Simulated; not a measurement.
# BAs: a surface, (110), 3 layers

What do the surfaces of BAs (110), 3 layers cost, and how tightly do they hold an electron? The runs shown use PAW. Its runs: bulk cell relaxed (PAW); bulk in the slab's orientation (PAW); the reference run (PAW); atoms relaxed (PAW); no images along the normal (PAW); core holes in 1s of B (PAW).

Program: an electronic-structure code. Level of theory: DFT, r2SCAN, PAW with the program's default frozen-core files, scalar-relativistic. These are calculated values, not measurements.

1 further run of the same task is left out (it didn't finish).

## 1. The system as given

It takes space group F-43m (No. 216, cubic). The conventional cell has a = 4.777 Å, b = 4.777 Å, c = 4.777 Å, α = 90.00°, β = 90.00°, γ = 90.00°. Around B (site symmetry -43m) lie 4 As at 2.07 Å. As (site symmetry -43m) is surrounded by 4 B at 2.07 Å.

Coordinates:

```
CELL_PARAMETERS angstrom
0.00000 2.38850 2.38850
2.38850 0.00000 2.38850
2.38850 2.38850 0.00000
ATOMIC_POSITIONS crystal
B 0.00000 0.00000 0.00000
As 0.25000 0.25000 0.25000
```

Atoms are numbered in the order of the input: B1, As2.

## 2. Bulk cell relaxed, PAW

Input file input.yaml:

```yaml
crystal:
  lattice:
    - [0.0, 2.3885, 2.3885]
    - [2.3885, 0.0, 2.3885]
    - [2.3885, 2.3885, 0.0]
  atoms:
    - { symbol: B, position: [0.0, 0.0, 0.0] }
    - { symbol: As, position: [0.25, 0.25, 0.25] }
kpoints:
  mp_grid: { grid: [16, 16, 16] }
scf:
  occupations: { method: fermi_dirac, width: 0.1 }
hamiltonian:
  xc: r2scan
  pseudopotentials: { kind: paw }
output:
  forces: true
  stress: true
relax:
  f_tol: 0.005
  max_steps: 40
  cell: {}
```

The run is started by

```bash
$ dft run input.yaml --threads 2 --pin off --max-ram 4096MiB --backend cpu --events-out ev --progress --plain --runs-dir out
```

The log of the run:

```text
Engine: dft
Pseudopotentials: kind: paw
Pseudopotential: B, paw, valence charge 3, recommended cutoff 500 eV (meta_gga)
Pseudopotential: As, paw, valence charge 15, recommended cutoff 500 eV (meta_gga)
Functional definition: r2SCAN
  parameter k0 = 0.174
  parameter k1 = 0.065
  parameter a1 = 4.9479
  exchange = r2scan_x(k0 = k0, k1 = k1, a1 = a1)
  correlation = r2scan_c
Crystal: 2 atoms, lattice volume = 27.252 Å³
Basis set: ecut = 500 eV, 701 PW (Γ), exchange–correlation on 100×100×100 points (64 copies of the dense FFT grid, shifted against one another)
Bands: 13, of which v1, the nominal top of the filled ones, is band 9 counted from 1 (8 counted from 0)
Symmetry: 24 space group operations
Space group: F-43m (ITA 216), of the structure as read, at distance tolerance 3.0e-5 Å
k-points: 145 of 4096 (time reversal used)
Non-local potential: B, projectors of the file, l = 0: 2, l = 1: 2, l = 2: 1
Non-local potential: As, projectors of the file, l = 0: 2, l = 1: 2, l = 2: 3, l = 3: 1
PAW form: soft (Blöchl's): semilocal exchange-correlation on the pseudo side does not see the compensation charge
PAW frozen core: B, regenerated for the run's functional (the file was generated under x = pbe(κ = 0.804, μ = 0.2195149727645171), c = pbe(β = 0.06672455060314922))
PAW frozen core: As, regenerated for the run's functional (the file was generated under x = pbe(κ = 0.804, μ = 0.2195149727645171), c = pbe(β = 0.06672455060314922))
PAW one-centre angular grid: B, 302 points (default); XC on 160 Gauss nodes
PAW one-centre angular grid: As, 590 points (default); XC on 160 Gauss nodes
Initial density: superposition of atomic densities (neutral atoms: chi_scale 0, normalization atom), corrected by the library's trained network
Initial wavefunctions: pseudopotential atomic-orbital guess
Functional: x = r2scan, c = r2scan; τ floored in thin density (d = 2e-4 eV/Å³)
SCF iter   1: F=—  HF=-5021.317350 eV  |F-HF|=—  |Δ(HF+E_count)|=         —  Δρ=5.89e-3  dr2=1.05e-2  dr2_τ=9.53e-2  ethr=1.77e-3  ⟨swp⟩=5.2  Hψ=10905  notcnv=0
preconditioner: auto → none  [insulator: Δε(μ)=1.351 eV  Ē_g=13.194 eV  σ=0.100 eV  W_gap=1.00  n_scr=8 (ndim 8)  ℏωp=20.1 eV  f_vac=0.000  D(μ)=0.00/eV (n_scr^D=0)  ε∞_Penn≈3.3]
SCF iter   2: F=—  HF=-5021.341714 eV  |F-HF|=—  |Δ(HF+E_count)|=   2.44e-2  Δρ=2.42e-3  dr2=8.49e-4  dr2_τ=1.14e-4  ethr=5.82e-5  ⟨swp⟩=2.0  Hψ=4930  notcnv=0
SCF iter   3: F=—  HF=-5021.341795 eV  |F-HF|=—  |Δ(HF+E_count)|=   8.06e-5  Δρ=1.30e-3  dr2=2.07e-4  dr2_τ=3.18e-6  ethr=4.71e-6  ⟨swp⟩=2.0  Hψ=3188  notcnv=0
SCF iter   4: F=—  HF=-5021.341857 eV  |F-HF|=—  |Δ(HF+E_count)|=   6.25e-5  Δρ=1.36e-4  dr2=2.42e-6  dr2_τ=1.10e-7  ethr=1.15e-6  ⟨swp⟩=1.0  Hψ=1885  notcnv=0
SCF iter   5: F=—  HF=-5021.341858 eV  |F-HF|=—  |Δ(HF+E_count)|=   3.18e-7  Δρ=1.96e-5  dr2=4.56e-8  dr2_τ=1.87e-9  ethr=1.35e-8  ⟨swp⟩=2.2  Hψ=2295  notcnv=0
SCF iter   6: F=-5021.341858 eV  HF=-5021.341858 eV  |F-HF|=6.85e-10  |Δ(HF+E_count)|=   5.82e-9  Δρ=7.24e-6  dr2=1.06e-8  dr2_τ=3.38e-10  ethr=2.53e-10  ⟨swp⟩=2.0  Hψ=6207  notcnv=0
SCF 1 converged in 6 iterations: F = -5021.341858 eV  dr2 = 1.06e-8
relax step   1: F+E_penalty+E_count = -5021.34185761 eV  Δ(F+E_penalty+E_count) = +0.000e0 eV  max|allowed force component| = 2.752e-16 eV/Å  Δτ_max = 0.0000 Å  P = +0.612 GPa  Ω = 27.252 Å³  (6 SCF iters, dr2 threshold 1.00e-7 eV, accepted)
Crystal: 2 atoms, lattice volume = 27.340 Å³
Basis set: ecut = 500 eV, 725 PW (Γ), exchange–correlation on 100×100×100 points (64 copies of the dense FFT grid, shifted against one another)
Initial density: handed on by an earlier stage of this run
Initial wavefunctions: those handed on with the density
iter 1 solved again at ethr=4.40e-7 eV; its pass at ethr=3.10e-3 eV (dr2=7.93e-5 eV) is discarded
SCF iter   1: F=—  HF=-5021.342027 eV  |F-HF|=—  |Δ(HF+E_count)|=         —  Δρ=4.34e-4  dr2=7.60e-5  dr2_τ=1.92e-5  ethr=4.40e-7  ⟨swp⟩=1.0  Hψ=10651  notcnv=0
preconditioner: auto → none  [insulator: Δε(μ)=1.384 eV  Ē_g=13.137 eV  σ=0.100 eV  W_gap=1.00  n_scr=8 (ndim 8)  ℏωp=20.1 eV  f_vac=0.002  D(μ)=0.00/eV (n_scr^D=0)  ε∞_Penn≈3.3]
SCF iter   2: F=—  HF=-5021.342055 eV  |F-HF|=—  |Δ(HF+E_count)|=   2.82e-5  Δρ=1.08e-4  dr2=3.98e-6  dr2_τ=3.75e-7  ethr=4.22e-7  ⟨swp⟩=2.0  Hψ=2319  notcnv=0
SCF iter   3: F=—  HF=-5021.342055 eV  |F-HF|=—  |Δ(HF+E_count)|=   2.56e-7  Δρ=4.01e-5  dr2=4.62e-7  dr2_τ=2.03e-8  ethr=2.21e-8  ⟨swp⟩=2.9  Hψ=3301  notcnv=0
SCF iter   4: F=-5021.342055 eV  HF=-5021.342055 eV  |F-HF|=8.20e-9  |Δ(HF+E_count)|=   2.51e-8  Δρ=8.88e-6  dr2=1.90e-8  dr2_τ=4.45e-10  ethr=1.11e-9  ⟨swp⟩=4.0  Hψ=5656  notcnv=0
SCF 2 converged in 4 iterations: F = -5021.342055 eV  dr2 = 1.90e-8
relax step   2: F+E_penalty+E_count = -5021.34205516 eV  Δ(F+E_penalty+E_count) = -1.975e-4 eV  max|allowed force component| = 6.129e-17 eV/Å  Δτ_max = 0.0000 Å  P = +0.155 GPa  Ω = 27.340 Å³  energy of the carried Pulay correction = -1.227e-5 eV  (4 SCF iters, dr2 threshold 2.00e-7 eV, accepted)
Crystal: 2 atoms, lattice volume = 27.370 Å³
iter 1 solved again at ethr=4.95e-8 eV; its pass at ethr=3.10e-3 eV (dr2=8.91e-6 eV) is discarded
SCF iter   1: F=—  HF=-5021.342062 eV  |F-HF|=—  |Δ(HF+E_count)|=         —  Δρ=1.46e-4  dr2=8.54e-6  dr2_τ=2.20e-6  ethr=4.95e-8  ⟨swp⟩=1.0  Hψ=10651  notcnv=0
preconditioner: auto → none  [insulator: Δε(μ)=1.386 eV  Ē_g=13.128 eV  σ=0.100 eV  W_gap=1.00  n_scr=8 (ndim 8)  ℏωp=20.1 eV  f_vac=0.002  D(μ)=0.00/eV (n_scr^D=0)  ε∞_Penn≈3.3]
SCF iter   2: F=—  HF=-5021.342066 eV  |F-HF|=—  |Δ(HF+E_count)|=   3.42e-6  Δρ=3.84e-5  dr2=4.90e-7  dr2_τ=3.96e-8  ethr=4.75e-8  ⟨swp⟩=2.0  Hψ=2319  notcnv=0
SCF iter   3: F=-5021.342066 eV  HF=-5021.342066 eV  |F-HF|=6.27e-10  |Δ(HF+E_count)|=   1.08e-8  Δρ=1.42e-5  dr2=5.51e-8  dr2_τ=2.69e-9  ethr=3.33e-10  ⟨swp⟩=4.1  Hψ=6247  notcnv=0
SCF 3 converged in 3 iterations: F = -5021.342066 eV  dr2 = 5.51e-8
relax step   3: F+E_penalty+E_count = -5021.34206560 eV  Δ(F+E_penalty+E_count) = -1.045e-5 eV  max|allowed force component| = 5.002e-17 eV/Å  Δτ_max = 0.0000 Å  P = +0.002 GPa  Ω = 27.370 Å³  energy of the carried Pulay correction = -1.643e-5 eV  (3 SCF iters, dr2 threshold 6.00e-8 eV, accepted)
Initial wavefunctions: pseudopotential atomic-orbital guess (no wavefunctions were taken with the density)
iter 1 solved again at ethr=1.98e-8 eV; its pass at ethr=3.10e-3 eV (dr2=3.57e-6 eV) is discarded
SCF iter   1: F=—  HF=-5021.342081 eV  |F-HF|=—  |Δ(HF+E_count)|=         —  Δρ=1.96e-5  dr2=5.72e-8  dr2_τ=2.94e-9  ethr=1.98e-8  ⟨swp⟩=2.9  Hψ=15389  notcnv=0
preconditioner: auto → none  [insulator: Δε(μ)=1.386 eV  Ē_g=13.129 eV  σ=0.100 eV  W_gap=1.00  n_scr=8 (ndim 8)  ℏωp=20.1 eV  f_vac=0.002  D(μ)=0.00/eV (n_scr^D=0)  ε∞_Penn≈3.3]
SCF iter   2: F=—  HF=-5021.342081 eV  |F-HF|=—  |Δ(HF+E_count)|=   1.21e-7  Δρ=9.66e-6  dr2=1.17e-8  dr2_τ=2.84e-9  ethr=3.18e-10  ⟨swp⟩=2.2  Hψ=2351  notcnv=0
SCF iter   3: F=—  HF=-5021.342081 eV  |F-HF|=—  |Δ(HF+E_count)|=   9.44e-8  Δρ=2.57e-6  dr2=1.49e-9  dr2_τ=2.39e-10  ethr=6.48e-11  ⟨swp⟩=2.0  Hψ=2465  notcnv=0
SCF iter   4: F=—  HF=-5021.342081 eV  |F-HF|=—  |Δ(HF+E_count)|=   3.29e-9  Δρ=4.89e-7  dr2=2.31e-11  dr2_τ=3.68e-12  ethr=8.25e-12  ⟨swp⟩=2.3  Hψ=3146  notcnv=0
SCF iter   5: F=-5021.342081 eV  HF=-5021.342081 eV  |F-HF|=9.09e-13  |Δ(HF+E_count)|=  1.06e-10  Δρ=7.12e-8  dr2=1.33e-12  dr2_τ=1.10e-13  ethr=1.00e-12  ⟨swp⟩=5.1  Hψ=6963  notcnv=0
SCF 4 converged in 5 iterations: F = -5021.342081 eV  dr2 = 1.33e-12
relax step   4: F+E_penalty+E_count = -5021.34208072 eV  Δ(F+E_penalty+E_count) = -1.512e-5 eV  max|allowed force component| = 8.500e-17 eV/Å  Δτ_max = 0.0000 Å  P = +0.002 GPa  Ω = 27.370 Å³  stress off target by 2.05e-3 GPa  SCF on the basis re-selected at this cell (its energy is not comparable with the rows above)  (5 SCF iters)
basis re-selected at this cell: Δ(F+E_penalty+E_count) = -1.512e-5 eV, ΔP = +0.000 GPa vs the last step (what re-selecting the basis moved, of the pressure what is left beyond the Pulay correction that the steps carried, after the strain that the cell walked since its last selection, with what the two solves' SCF thresholds leave and, on support functions, any second-order correction that the steps lacked; it is no measure of the basis error at this ecutwfc). This SCF's stress stands 2.05e-3 GPa from its target on what of the cell is left free (relax.cell.stress_tol is 5.00e-2 GPa) and its largest allowed force component is 8.50e-17 eV/Å (relax.f_tol is 5.00e-3 eV/Å): within both
SCF converged after 5 iterations
Free energy (F): -5021.342081 eV
Harris-Foulkes:  -5021.342081 eV  (|F-HF|=9.09e-13)
Internal energy: -5021.342067 eV  (E = F + TS)
E sigma→0 (E₀):  -5021.342074 eV
Entropy (-TS):   -0.000014 eV (-0.007 meV/atom)
Fermi energy:    11.636971 eV
--- Per-component energies (eV) ---
  E_band       = -223.688716
  E_kinetic    = 151.406112
  E_local      = -1698.102066  (includes V_loc(G=0)·N_el)
  E_nonlocal   = -657.626758
  E_hartree    = 942.520474
  E_xc         = -105.604610
  E_vxc        = -125.550764  (∫ρ·V_xc dr)
  E_paw        = -1929.155506  (= ΣΔE_a)
  E_vpaw       = 214.896306  (= ΣTr[D̂ρ^β])
  E_aug_tail   = -0.000007  (compensation charges beyond the density's cutoff)
  E_vtau       = 6.247507  (kinetic-family band-sum trace: ∫τ·v_τ [+ j·A + Jᵃ·Aᵃ] dr)
  E_ewald      = -1723.303856
  E_core_change = -1.475850  (= ΣΔE_core)
  E_smearing   = -0.000014  (= −TS)
  E_closure    = 0.000000  (closes the sum)
  Σ components = -5021.342081   (vs F -5021.342081, Δ=0.00e0)
--- Forces (eV/Å), atoms counted from 1 ---
  atom   1  B      0.00000000     0.00000000    -0.00000000
  atom   2  As    -0.00000000    -0.00000000    -0.00000000
  max |Σ_I F_I| component: 1.82e-16 eV/Å
--- Stress (GPa, compression-positive) ---
        0.002047      -0.000000      -0.000000
       -0.000000       0.002047       0.000000
        0.000000       0.000000       0.002047
  P = ⅓ Tr σ = 0.0020 GPa (0.020 kbar)
--- Relaxed structure (3 steps of the walk, 3 accepted, 1 SCFs on fresh bases) ---
  F+E_penalty+E_count = -5021.34208072 eV   max|allowed force component| = 8.500e-17 eV/Å   (the final SCF, on the basis selected at the relaxed cell)
  cell:  # Å, volume = 27.3699 Å³
    - [-7.961518801399358e-34, 2.3919250022942897, 2.3919250022942897]
    - [2.3919250022942897, 1.8852876521713686e-33, 2.3919250022942897]
    - [2.3919250022942897, 2.3919250022942897, 2.273809769679657e-33]
  atoms:
    - { symbol: B, position: [-4.252154570276141e-34, 5.524651197232853e-34, 4.688919089099567e-34] }
    - { symbol: As, position: [0.25, 0.25, 0.25] }
```

Run time: 21 s. Hardware: 2 threads of Intel Xeon Platinum 8488C (Sapphire Rapids), shared host; peak memory 0.51 GiB.

Relaxation path:

```
step  energy from step 1 (eV/cell)  largest force component (eV/Å)  pressure (GPa)  volume (Å³)
   1                        0.0000                          0.0000            0.61        27.25
   2                       -0.0002                          0.0000            0.15        27.34
   3                       -0.0002                          0.0000            0.00        27.37
   4                       -0.0002                          0.0000            0.00        27.37
```

Step 1 is the start. Step 4 repeats the geometry before on a plane-wave basis chosen anew for that cell, so the energy can jump there without any move; the table keeps such jumps.

| input's cell | before | after | change |
| --- | --- | --- | --- |
| a (Å) | 3.378 | 3.383 | +0.1 % |
| b (Å) | 3.378 | 3.383 | +0.1 % |
| c (Å) | 3.378 | 3.383 | +0.1 % |
| volume (Å³/atom) | 13.63 | 13.68 | +0.4 % |

## 3. Bulk in the slab's orientation, PAW

Input file input.yaml:

```yaml
crystal:
  lattice:
    - [-2.3919250023, 2.3919250023, 0.0]
    - [0.0, 0.0, 4.7838500046]
    - [2.3919250023, 2.3919250023, 0.0]
  atoms:
    - { symbol: B, position: [0.0, 0.0, 0.0] }
    - { symbol: B, position: [0.5, 0.5, 0.5] }
    - { symbol: As, position: [0.0, 0.25, 0.5] }
    - { symbol: As, position: [0.5, 0.75, 0.0] }
kpoints:
  mp_grid: { grid: [10, 7, 10] }
scf:
  occupations: { method: fermi_dirac, width: 0.1 }
hamiltonian:
  xc: r2scan
  pseudopotentials: { kind: paw }
output:
  forces: true
  stress: true
  eigenvalues: true
```

The run is started by

```bash
$ dft run input.yaml --threads 2 --pin off --max-ram 4096MiB --backend cpu --events-out ev --progress --plain --runs-dir out
```

The log of the run, shortened:

```text
[...]
[... 4 set-up lines as earlier in the session ...]
[...]
Crystal: 4 atoms, lattice volume = 54.740 Å³
Basis set: ecut = 500 eV, 1417 PW (Γ), exchange–correlation on 100×144×100 points (64 copies of the dense FFT grid, shifted against one another)
[...]
  atom   2  B     -0.00000000     0.00000000    -0.00000000
  atom   3  As    -0.00000000     0.00000000    -0.00000000
  atom   4  As    -0.00000000     0.00000000    -0.00000000
[...]
--- Stress (GPa, compression-positive) ---
        0.004206       0.000000      -0.000000
        0.000000       0.004206       0.000000
        0.000000       0.000000      -0.003621
  P = ⅓ Tr σ = 0.0016 GPa (0.016 kbar)
--- Band table (eV; the first three rows and the last of 84) ---
[... band rows left out ...]
[...]
```

Wall time 7.4 s (2 threads of Intel Xeon Platinum 8488C (Sapphire Rapids), shared host); peak memory 0.55 GiB.

In short: pressure 0.00 GPa; gap on the k mesh 1.37 eV.

## 4. The slab

The slab cell holds 6 atoms: a = 3.383 Å, b = 4.784 Å, c = 19.383 Å, α = 90.00°, β = 90.00°, γ = 90.00°.

[end of part 1 of 3]
